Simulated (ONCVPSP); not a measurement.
# Cd: generating and testing an ONCV potential

Aim: build the potential from the settings below, then test how well it stands in for the atom: other configurations, scattering, ghost states and the plane-wave cutoff that it needs.

The numbers are computed with ONCVPSP 4.0.1 (PBE, scalar-relativistic, spin-unpolarised reference atom).

3 further runs of the same task are left out: 3 set aside as unsound or not needed.

### Step 1. The atom and the settings

Typed settings, in words:

* element: cadmium (Cd, Z = 48)
* type: optimised norm-conserving Vanderbilt (ONCV)
* frozen core: [Ar] 3d10
* valence charge: 20
* reference configuration: 4s2 4p6 4d10 5s1 (charge +1)
* partial waves: 4s+5s: rc 1.40 bohr, ncon 3, nbas 6, qcut 10.8 1/bohr, 3 projectors, debl 3.6 Ha; 4p: rc 1.05 bohr, ncon 5, nbas 9, qcut 8.1 1/bohr, 2 projectors, debl 0.3 Ha; 4d: rc 1.05 bohr, ncon 4, nbas 8, qcut 16.7 1/bohr, local
* local potential: the d channel
* core correction: polynomial model core, fcfact 0.7

The nodes and maxima of the atom's own shells, from an earlier all-electron run, set the scale for the radii.

All-electron outer shells of the reference configuration (PBE, scalar-relativistic, ld1.x):

```csv
shell,level (eV),outermost node (bohr),outermost maximum (bohr)
3d,-402.41,–,0.27
4s,-114.75,0.43,0.79
4p,-75.82,0.43,0.84
4d,-20.51,0.42,0.98
5s,-13.06,1.06,2.23
5p,-7.37,1.19,2.83
```

### Step 2. Generating the potential

Cd.dat

```
# ATOM AND REFERENCE CONFIGURATION
# atsym  z   nc   nv     iexc    psfile
  Cd 48.00    6    4        4      upf
#
#   n    l    f
    1    0    2.00
    2    0    2.00
    2    1    6.00
    3    0    2.00
    3    1    6.00
    3    2   10.00
    4    0    2.00
    4    1    6.00
    4    2   10.00
    5    0    1.00
#
# PSEUDOPOTENTIAL AND OPTIMIZATION
# lmax
    2
#
#   l,   rc,      ep,       ncon, nbas, qcut
    0    1.40    0.00    3    6   10.80
    1    1.05    0.00    5    9    8.10
    2    1.05    0.00    4    8   16.70
#
# LOCAL POTENTIAL
# lloc, lpopt,  rc(5),   dvloc0
    2    5    1.05    0.00
#
# VANDERBILT-KLEINMAN-BYLANDER PROJECTORs
# l, nproj, debl
    0    3    3.60
    1    2    0.30
    2    0    0.30
#
# MODEL CORE CHARGE
# icmod, fcfact, rcfact
    1    0.70    0.00
#
# LOG DERIVATIVE ANALYSIS
# epsh1, epsh2, depsh
   -6.00    5.00    0.04
#
# OUTPUT GRID
# rlmax, drl
    6.00    0.01
#
# TEST CONFIGURATIONS
# ncnf
    4
# nvcnf
#   n    l    f
    4
    4    0    2.00
    4    1    6.00
    4    2   10.00
    5    0    2.00
#
    4
    4    0    2.00
    4    1    6.00
    4    2   10.00
    5    0    0.00
#
    4
    4    0    2.00
    4    1    6.00
    4    2    9.00
    5    0    0.00
#
    4
    4    0    2.00
    4    1    6.00
    4    2    9.00
    5    0    2.00
#
```

Run with:

```sh
$ oncvpsp.x < Cd.dat > Cd.out
```

Output in Cd.out (without the consistency checks and plot data):

```text
ONCVPSP  (Optimized Norm-Conservinng Vanderbilt PSeudopotential)
scalar-relativistic version 4.0.1

#   n    l    f        energy (Ha)
    1    0    2.00    -9.7512921E+02
    2    0    2.00    -1.4504235E+02
    2    1    6.00    -1.3017575E+02
    3    0    2.00    -2.7295409E+01
    3    1    6.00    -2.2418795E+01
    3    2   10.00    -1.4788142E+01
    4    0    2.00    -4.2171603E+00
    4    1    6.00    -2.7863452E+00
    4    2   10.00    -7.5373988E-01
    5    0    1.00    -4.7988107E-01

Reference configufation results
  iterations    24
  all-electron total energy (Ha)   -5.59431303D+03

Begin loop to  construct optimized pseudo wave functions
and semi-local pseudopoentials for all angular momenta

   Wellstate for l =  0  n =  7
     eigenvalue =   3.1201
     asymptotic potential =   3.6201
     half-point radius =  3.1070

Calculating optimized projector #   1

 for l=   0

    Fraction of norm inside rc  0.943302
    Optimizing pswf for qcut=  10.80 a_B^-1,  ecut=  58.33 Ha
    Residual kinetic energy error=  2.77D-07 Ha

    Energy error per electron        Cutoff
         Ha          eV             Ha
         0.01000     0.27211       27.25
         0.00100     0.02721       34.52
         0.00010     0.00272       40.41
         0.00001     0.00027       45.04

Calculating optimized projector #   2

 for l=   0

    Fraction of norm inside rc  0.057529
    Optimizing pswf for qcut=  10.80 a_B^-1,  ecut=  58.33 Ha
    Residual kinetic energy error=  1.61D-08 Ha

    Energy error per electron        Cutoff
         Ha          eV             Ha
         0.01000     0.27211       22.30
         0.00100     0.02721       32.00
         0.00010     0.00272       39.45
         0.00001     0.00027       45.44

Calculating optimized projector #   3

 for l=   0

    Fraction of norm inside rc  0.058357
    Optimizing pswf for qcut=  10.80 a_B^-1,  ecut=  58.33 Ha
    Residual kinetic energy error=  7.15D-08 Ha

    Energy error per electron        Cutoff
         Ha          eV             Ha
         0.01000     0.27211       25.87
         0.00100     0.02721       35.39
         0.00010     0.00272       42.92
         0.00001     0.00027       48.95

WARNING wellstate: negative energy specified for n= 5 l=  1
WARNING scattering state with energy  0.25000000
WARNING will be used for the first projector

   Wellstate for l =  1  n =  6
     eigenvalue =   0.2500
     asymptotic potential =   0.7500
     half-point radius =  6.3361

Calculating optimized projector #   1

 for l=   1

    Fraction of norm inside rc  0.644765
    Optimizing pswf for qcut=   8.09 a_B^-1,  ecut=  32.75 Ha
    Residual kinetic energy error=  1.19D-02 Ha

    Energy error per electron        Cutoff
         Ha          eV             Ha
         0.01000     0.27211       34.34
         0.00100     0.02721      189.59
         0.00010     0.00272      234.51
         0.00001     0.00027      258.99

Calculating optimized projector #   2

 for l=   1

    Fraction of norm inside rc  0.021439
    Optimizing pswf for qcut=   8.09 a_B^-1,  ecut=  32.75 Ha
    Residual kinetic energy error=  8.94D-04 Ha

    Energy error per electron        Cutoff
         Ha          eV             Ha
         0.01000     0.27211       11.46
         0.00100     0.02721       31.95
         0.00010     0.00272       78.27
         0.00001     0.00027      272.67

Calculating optimized projector #   1

 for l=   2

    Fraction of norm inside rc  0.395672
    Optimizing pswf for qcut=  16.71 a_B^-1,  ecut= 139.54 Ha
    Residual kinetic energy error=  1.32D-08 Ha

    Energy error per electron        Cutoff
         Ha          eV             Ha
         0.01000     0.27211       32.87
         0.00100     0.02721       53.97
         0.00010     0.00272       82.85
         0.00001     0.00027      102.81

Construct Vanderbilt / Kleinmman-Bylander projectors

B matrix Hermiticity error, ll=   0
   1   2    5.5761E-04
   1   3    9.5521E-04
   2   3   -1.7451E-04

  Orthonormal projector coefficients  2.2761E+01  2.9935E+00  3.3952E-01

B matrix Hermiticity error, ll=   1
   1   2   -3.1018E-04

  Orthonormal projector coefficients  2.2986E+01  7.4554E+00

Model core correction analysis
  based on d2Exc/dn_idn_j

d2excae - all-electron derivatives

   -3.425657D-02   -3.047029D-02   -1.946630D-02   -1.524215D-03
   -3.056924D-02   -2.815215D-02   -1.897225D-02   -1.159670D-03
   -1.991047D-02   -1.941196D-02   -1.467296D-02   -5.677823D-04
   -1.845413D-03   -1.591062D-03   -1.077170D-03   -1.430009D-04

d2excps - pseudofunction derivatives with no core correction

   -3.944355D-02   -3.358869D-02   -2.122709D-02   -2.122056D-03
   -3.368787D-02   -3.063801D-02   -2.057793D-02   -1.484840D-03
   -2.167174D-02   -2.101801D-02   -1.555671D-02   -7.492616D-04
   -2.443429D-03   -1.916521D-03   -1.259172D-03   -1.992360D-04

rms 2nd derivative error    2.025949E-03

Polynomial model core charge

d2excps - pseudofunction derivatives with core correction

   -3.168141D-02   -2.931076D-02   -1.937447D-02   -1.351022D-03
   -2.940954D-02   -2.827347D-02   -1.953487D-02   -1.041028D-03
   -1.981845D-02   -1.997451D-02   -1.508909D-02   -5.504656D-04
   -1.672077D-03   -1.472285D-03   -1.059896D-03   -1.260826D-04

rms 2nd derivative error    8.003021E-04

Pseudoatom total energy -167.596841

Diagnostic tests using Vanderbilt-Kleinman-Bylander pseudopotentials
  1 or more projectors used as specified by nproj input data

   l    rcore       rmatch      e in        delta e   norm test  slope test

   0   1.4000473   1.4425558  -4.2171603   0.0000099   1.0002516   1.0002403
   0   1.4000473   1.4425558  -0.4798811   0.0000099   1.0000630   1.0000456
   0   1.4000473   1.4425558   3.1201189   0.0001548   1.0004090   1.0004090

   1   1.0506054   1.0825041  -2.7863452  -0.0000363   1.0002095   1.0002675
   1   1.0506054   1.0825041   0.2500000   0.0000448   1.0005409   1.0005409

   2   1.0506054   1.0825041  -0.7537399   0.0000167   1.0000095   0.9999993

 Testing for bound ghosts
   n   l    E NL Schr. Eq   E Basis Diag.   E Cutoff

   1   0       -4.217150       -4.217146     97.12
   2   0       -0.479871       -0.400368     97.12

   2   1       -2.786381       -2.785688    357.76

 Testing for highly-localized positive-energy ghosts
       l    <radius>/rc     E Basis Diag.   E Cutoff

       0        0.505477       20.438514     97.12  WARNING - GHOST(+)

Test configuration 0

   n   l     f        eae           eps        diff
   1   0  2.0000 -975.12921192
   2   0  2.0000 -145.04234602
   2   1  6.0000 -130.17575104
   3   0  2.0000  -27.29540877
   3   1  6.0000  -22.41879549
   3   2 10.0000  -14.78814194
   4   0  2.0000   -4.21716031   -4.21715041    9.91D-06
   4   1  6.0000   -2.78634523   -2.78638150   -3.63D-05
   4   2 10.0000   -0.75373988   -0.75372315    1.67D-05
   5   0  1.0000   -0.47988107   -0.47987115    9.92D-06

    Total energies and differences
      AE_ref= -5.59431303D+03  AE_tst= -5.59431303D+03  dif=  0.00D+00
      PS_ref= -1.67596841D+02  PS_tst= -1.67596841D+02  dif=  1.71D-13
      PSP excitation error= -1.71D-13

Test configuration 1

   n   l     f        eae           eps        diff
   1   0  2.0000 -974.80415051
   2   0  2.0000 -144.72073712
   2   1  6.0000 -129.85395751
   3   0  2.0000  -26.97288408
   3   1  6.0000  -22.09627933
   3   2 10.0000  -14.46589821
   4   0  2.0000   -3.89241777   -3.89216152    2.56D-04
   4   1  6.0000   -2.46100938   -2.46095116    5.82D-05
   4   2 10.0000   -0.43118281   -0.43118178    1.03D-06
   5   0  2.0000   -0.20799133   -0.20797660    1.47D-05

    Total energies and differences
      AE_ref= -5.59431303D+03  AE_tst= -5.59465379D+03  dif= -3.41D-01
      PS_ref= -1.67596841D+02  PS_tst= -1.67937652D+02  dif= -3.41D-01
      PSP excitation error=  4.82D-05

Test configuration 2

   n   l     f        eae           eps        diff
   1   0  2.0000 -975.50170953
   2   0  2.0000 -145.40966469
   2   1  6.0000 -130.54335276
   3   0  2.0000  -27.66369488
   3   1  6.0000  -22.78706887
   3   2 10.0000  -15.15605816
   4   0  2.0000   -4.58725149   -4.58766715   -4.16D-04
   4   1  6.0000   -3.15675576   -3.15695868   -2.03D-04
   4   2 10.0000   -1.11878103   -1.11876243    1.86D-05

    Total energies and differences
      AE_ref= -5.59431303D+03  AE_tst= -5.59368366D+03  dif=  6.29D-01
      PS_ref= -1.67596841D+02  PS_tst= -1.66967357D+02  dif=  6.29D-01
      PSP excitation error= -1.15D-04

Test configuration 3

   n   l     f        eae           eps        diff
   1   0  2.0000 -976.13628752
   2   0  2.0000 -146.04998470
   2   1  6.0000 -131.18339151
   3   0  2.0000  -28.29800250
   3   1  6.0000  -23.42139061
   3   2 10.0000  -15.79142292
   4   0  2.0000   -5.19779048   -5.19794805   -1.58D-04
   4   1  6.0000   -3.75834972   -3.75816022    1.90D-04
   4   2  9.0000   -1.68395636   -1.68370912    2.47D-04

    Total energies and differences
      AE_ref= -5.59431303D+03  AE_tst= -5.59228686D+03  dif=  2.03D+00
      PS_ref= -1.67596841D+02  PS_tst= -1.65570487D+02  dif=  2.03D+00
      PSP excitation error= -1.84D-04

Test configuration 4

   n   l     f        eae           eps        diff
   1   0  2.0000 -975.32918262
   2   0  2.0000 -145.25368635
   2   1  6.0000 -130.38646266
   3   0  2.0000  -27.50136429
   3   1  6.0000  -22.62477701
   3   2 10.0000  -14.99534827
   4   0  2.0000   -4.40287581   -4.40208856    7.87D-04
   4   1  6.0000   -2.96419730   -2.96372968    4.68D-04
   4   2  9.0000   -0.90308941   -0.90292880    1.61D-04
   5   0  2.0000   -0.53612790   -0.53607179    5.61D-05

    Total energies and differences
      AE_ref= -5.59431303D+03  AE_tst= -5.59399323D+03  dif=  3.20D-01
      PS_ref= -1.67596841D+02  PS_tst= -1.67277083D+02  dif=  3.20D-01
      PSP excitation error=  3.68D-05
```

It took 4.1 s on 1 thread, shared host.

The projector energies used in the p channel were -2.786, 0.250 Ha; the program set a typed value aside.

Partial waves on a coarse radial grid (AE all-electron, PS pseudo):

| r (bohr) | 4s AE | 4s PS | 4p AE | 4p PS |
| --- | --- | --- | --- | --- |
| 0.070 | 0.3966 | 0.0695 | 0.4151 | 0.0175 |
| 0.140 | 0.1278 | 0.1496 | -0.0365 | 0.0653 |
| 0.210 | -0.5052 | 0.2483 | -0.5244 | 0.1376 |
| 0.280 | -0.6929 | 0.3688 | -0.6259 | 0.2365 |
| 0.350 | -0.4629 | 0.5087 | -0.4142 | 0.3634 |
| 0.420 | -0.0372 | 0.6602 | -0.0559 | 0.5074 |
| 0.490 | 0.4060 | 0.8117 | 0.3207 | 0.6521 |
| 0.560 | 0.7735 | 0.9499 | 0.6454 | 0.7910 |
| 0.630 | 1.0326 | 1.0624 | 0.8906 | 0.9246 |
| 0.700 | 1.1844 | 1.1398 | 1.0528 | 1.0446 |
| 0.770 | 1.2461 | 1.1776 | 1.1411 | 1.1304 |
| 0.840 | 1.2389 | 1.1754 | 1.1693 | 1.1654 |
| 0.910 | 1.1844 | 1.1376 | 1.1530 | 1.1523 |
| 0.980 | 1.1005 | 1.0714 | 1.1055 | 1.1052 |
| 1.050 | 1.0007 | 0.9855 | 1.0381 | 1.0378 |
| 1.120 | 0.8952 | 0.8886 | 0.9593 | 0.9591 |
| 1.190 | 0.7904 | 0.7882 | 0.8756 | 0.8754 |
| 1.260 | 0.6908 | 0.6902 | 0.7913 | 0.7911 |
| 1.330 | 0.5987 | 0.5985 | 0.7095 | 0.7094 |
| 1.400 | 0.5154 | 0.5153 | 0.6321 | 0.6320 |
| 1.470 | 0.4412 | 0.4411 | 0.5602 | 0.5601 |
| 1.540 | 0.3759 | 0.3758 | 0.4943 | 0.4942 |
| 1.610 | 0.3190 | 0.3189 | 0.4345 | 0.4345 |
| 1.680 | 0.2698 | 0.2697 | 0.3809 | 0.3808 |
| 1.750 | 0.2275 | 0.2275 | 0.3329 | 0.3328 |
| 1.820 | 0.1914 | 0.1913 | 0.2903 | 0.2902 |

Densities times 4π (e/bohr³); a dash where the program caps the true core:

| r (bohr) | pseudo valence | true core | model core |
| --- | --- | --- | --- |
| 0.070 | 2.436 | – | 533.1 |
| 0.210 | 6.353 | – | 469.4 |
| 0.350 | 15.09 | 428.1 | 280.3 |
| 0.490 | 25.22 | 97.14 | 92.47 |
| 0.630 | 30.9 | 17.51 | 17.51 |
| 0.770 | 30.24 | 2.935 | 2.935 |
| 0.910 | 23.48 | 0.4848 | 0.4848 |
| 1.050 | 15.69 | 0.08057 | 0.08057 |
| 1.190 | 9.802 | 0.01362 | 0.01362 |
| 1.330 | 5.999 | 0.002364 | 0.002364 |
| 1.470 | 3.69 | 0.0004205 | 0.0004205 |
| 1.610 | 2.311 | 7.606e-05 | 7.606e-05 |
| 1.750 | 1.482 | 1.4e-05 | 1.4e-05 |

### Step 3. Transferability, from the output's test configurations

The tests as a table, with energies relative to 4s2 4p6 4d10 5s1.

```csv
valence configuration,charge,ΔE all-electron (eV),error AE − PS (meV)
4s2 4p6 4d10 5s2,0,-9.273,+1.3
4s2 4p6 4d10 5s0,+2,17.126,-3.1
4s2 4p6 4d9 5s0,+3,55.135,-5.0
4s2 4p6 4d9 5s2,+1,8.702,+1.0
```

### Step 4. Does it scatter like the atom?

Taken from the files of the generation run. The phase is arctan(r·R′/R) of the radial function R, unwrapped, with energies in Ha. A pole is an energy at which the radial function vanishes at the test radius. The pseudo phase is shifted by a multiple of π to meet the all-electron one at the reference energy. Levels narrower than the energy grid can be missing from the poles. The last column is the largest difference on the grid between −0.5 and +0.5 Ha.

| channel | radius (bohr) | reference (Ha) | poles AE | poles PS | window around the reference with phases within 0.05 rad (Ha) | largest difference near zero (rad) |
| --- | --- | --- | --- | --- | --- | --- |
| s | 1.42 | -0.48 | -3.56 | -3.56 | the whole range | 0.000 |
| p | 1.06 | -2.79 | 1.59 | 1.59 | the whole range | 0.000 |
| d | 1.06 | -0.75 | 4.52 | 4.34 | the whole range | 0.001 |

Phases (rad) along the scan:

| E (Ha) | d AE | d PS | s AE | s PS |
| --- | --- | --- | --- | --- |
| -5.96 | 1.069 | 1.062 | 1.012 | 1.013 |
| -5.40 | 1.011 | 1.004 | 0.676 | 0.676 |
| -4.84 | 0.935 | 0.928 | -0.469 | -0.469 |
| -4.28 | 0.832 | 0.824 | -1.292 | -1.292 |
| -3.72 | 0.685 | 0.677 | -1.532 | -1.532 |
| -3.16 | 0.474 | 0.465 | -1.645 | -1.645 |
| -2.60 | 0.175 | 0.168 | -1.720 | -1.720 |
| -2.04 | -0.194 | -0.199 | -1.783 | -1.783 |
| -1.48 | -0.554 | -0.555 | -1.847 | -1.847 |
| -0.92 | -0.835 | -0.835 | -1.923 | -1.923 |
| -0.36 | -1.032 | -1.032 | -2.021 | -2.021 |
| 0.20 | -1.170 | -1.170 | -2.168 | -2.168 |
| 0.76 | -1.269 | -1.270 | -2.410 | -2.410 |
| 1.32 | -1.343 | -1.345 | -2.829 | -2.829 |
| 1.88 | -1.401 | -1.404 | -3.410 | -3.409 |
| 2.44 | -1.448 | -1.452 | -3.881 | -3.881 |
| 3.00 | -1.487 | -1.492 | -4.155 | -4.155 |
| 3.56 | -1.521 | -1.527 | -4.315 | -4.315 |
| 4.12 | -1.551 | -1.559 | -4.416 | -4.416 |
| 4.68 | -1.579 | -1.588 | -4.485 | -4.485 |

### Step 5. Plane-wave cutoff and ghosts

Read off the output, the cutoffs (Ha) at which the residual kinetic energy of the hardest occupied pseudo-wave falls to 1 and 0.1 mHa per electron: 190 Ha and 235 Ha.

The program's own ghost test: no bound ghost flagged; GHOST(+) flagged for s at 556.2 eV.

Cutoff (Ha) at which the first wave of each channel reaches a given error (Ha per electron):

| error | s | p | d |
| --- | --- | --- | --- |
| 1.0e-02 | 27.2 | 34.3 | 32.9 |
| 3.2e-03 | 31.1 | 81.6 | 41.2 |
| 1.0e-03 | 34.5 | 189.6 | 54.0 |
| 3.2e-04 | 37.6 | 216.9 | 69.6 |
| 1.0e-04 | 40.4 | 234.5 | 82.9 |
| 3.2e-05 | 42.8 | 247.3 | 93.5 |
| 1.0e-05 | 45.0 | 259.0 | 102.8 |

### Step 6. Results

| quantity | value |
| --- | --- |
| cutoffs for 1 and 0.1 mHa per electron, occupied waves | 190 Ha and 235 Ha |
| bound ghosts | none found |
| GHOST(+) flags | s at 556 eV |
| largest test error (AE − PS) | -5.0 meV, for 4s2 4p6 4d9 5s0 |
| largest phase difference near zero energy, channels read | 0.001 rad |
| rms error of d²Exc/dn², without and with the model core | 2.03 and 0.80 mHa |
| projector energies reset by the program | p: -2.786, 0.250 Ha |

The worst unpolarised test, 4s2 4p6 4d9 5s0, is off by 5.0 meV on 55.1 eV; by total energies transferability rates as good. The potential is very hard: the looser tolerance needs 190 Ha. At the looser tolerance the 4p wave is the slowest; 4d needs 54 Ha. The program's ghost test flags no bound state. Near zero energy the phases of the channels with partial waves agree within 0.001 rad. The program also flags highly localised states, GHOST(+) (s). These are tests on the free atom; a crystal test is still owed.
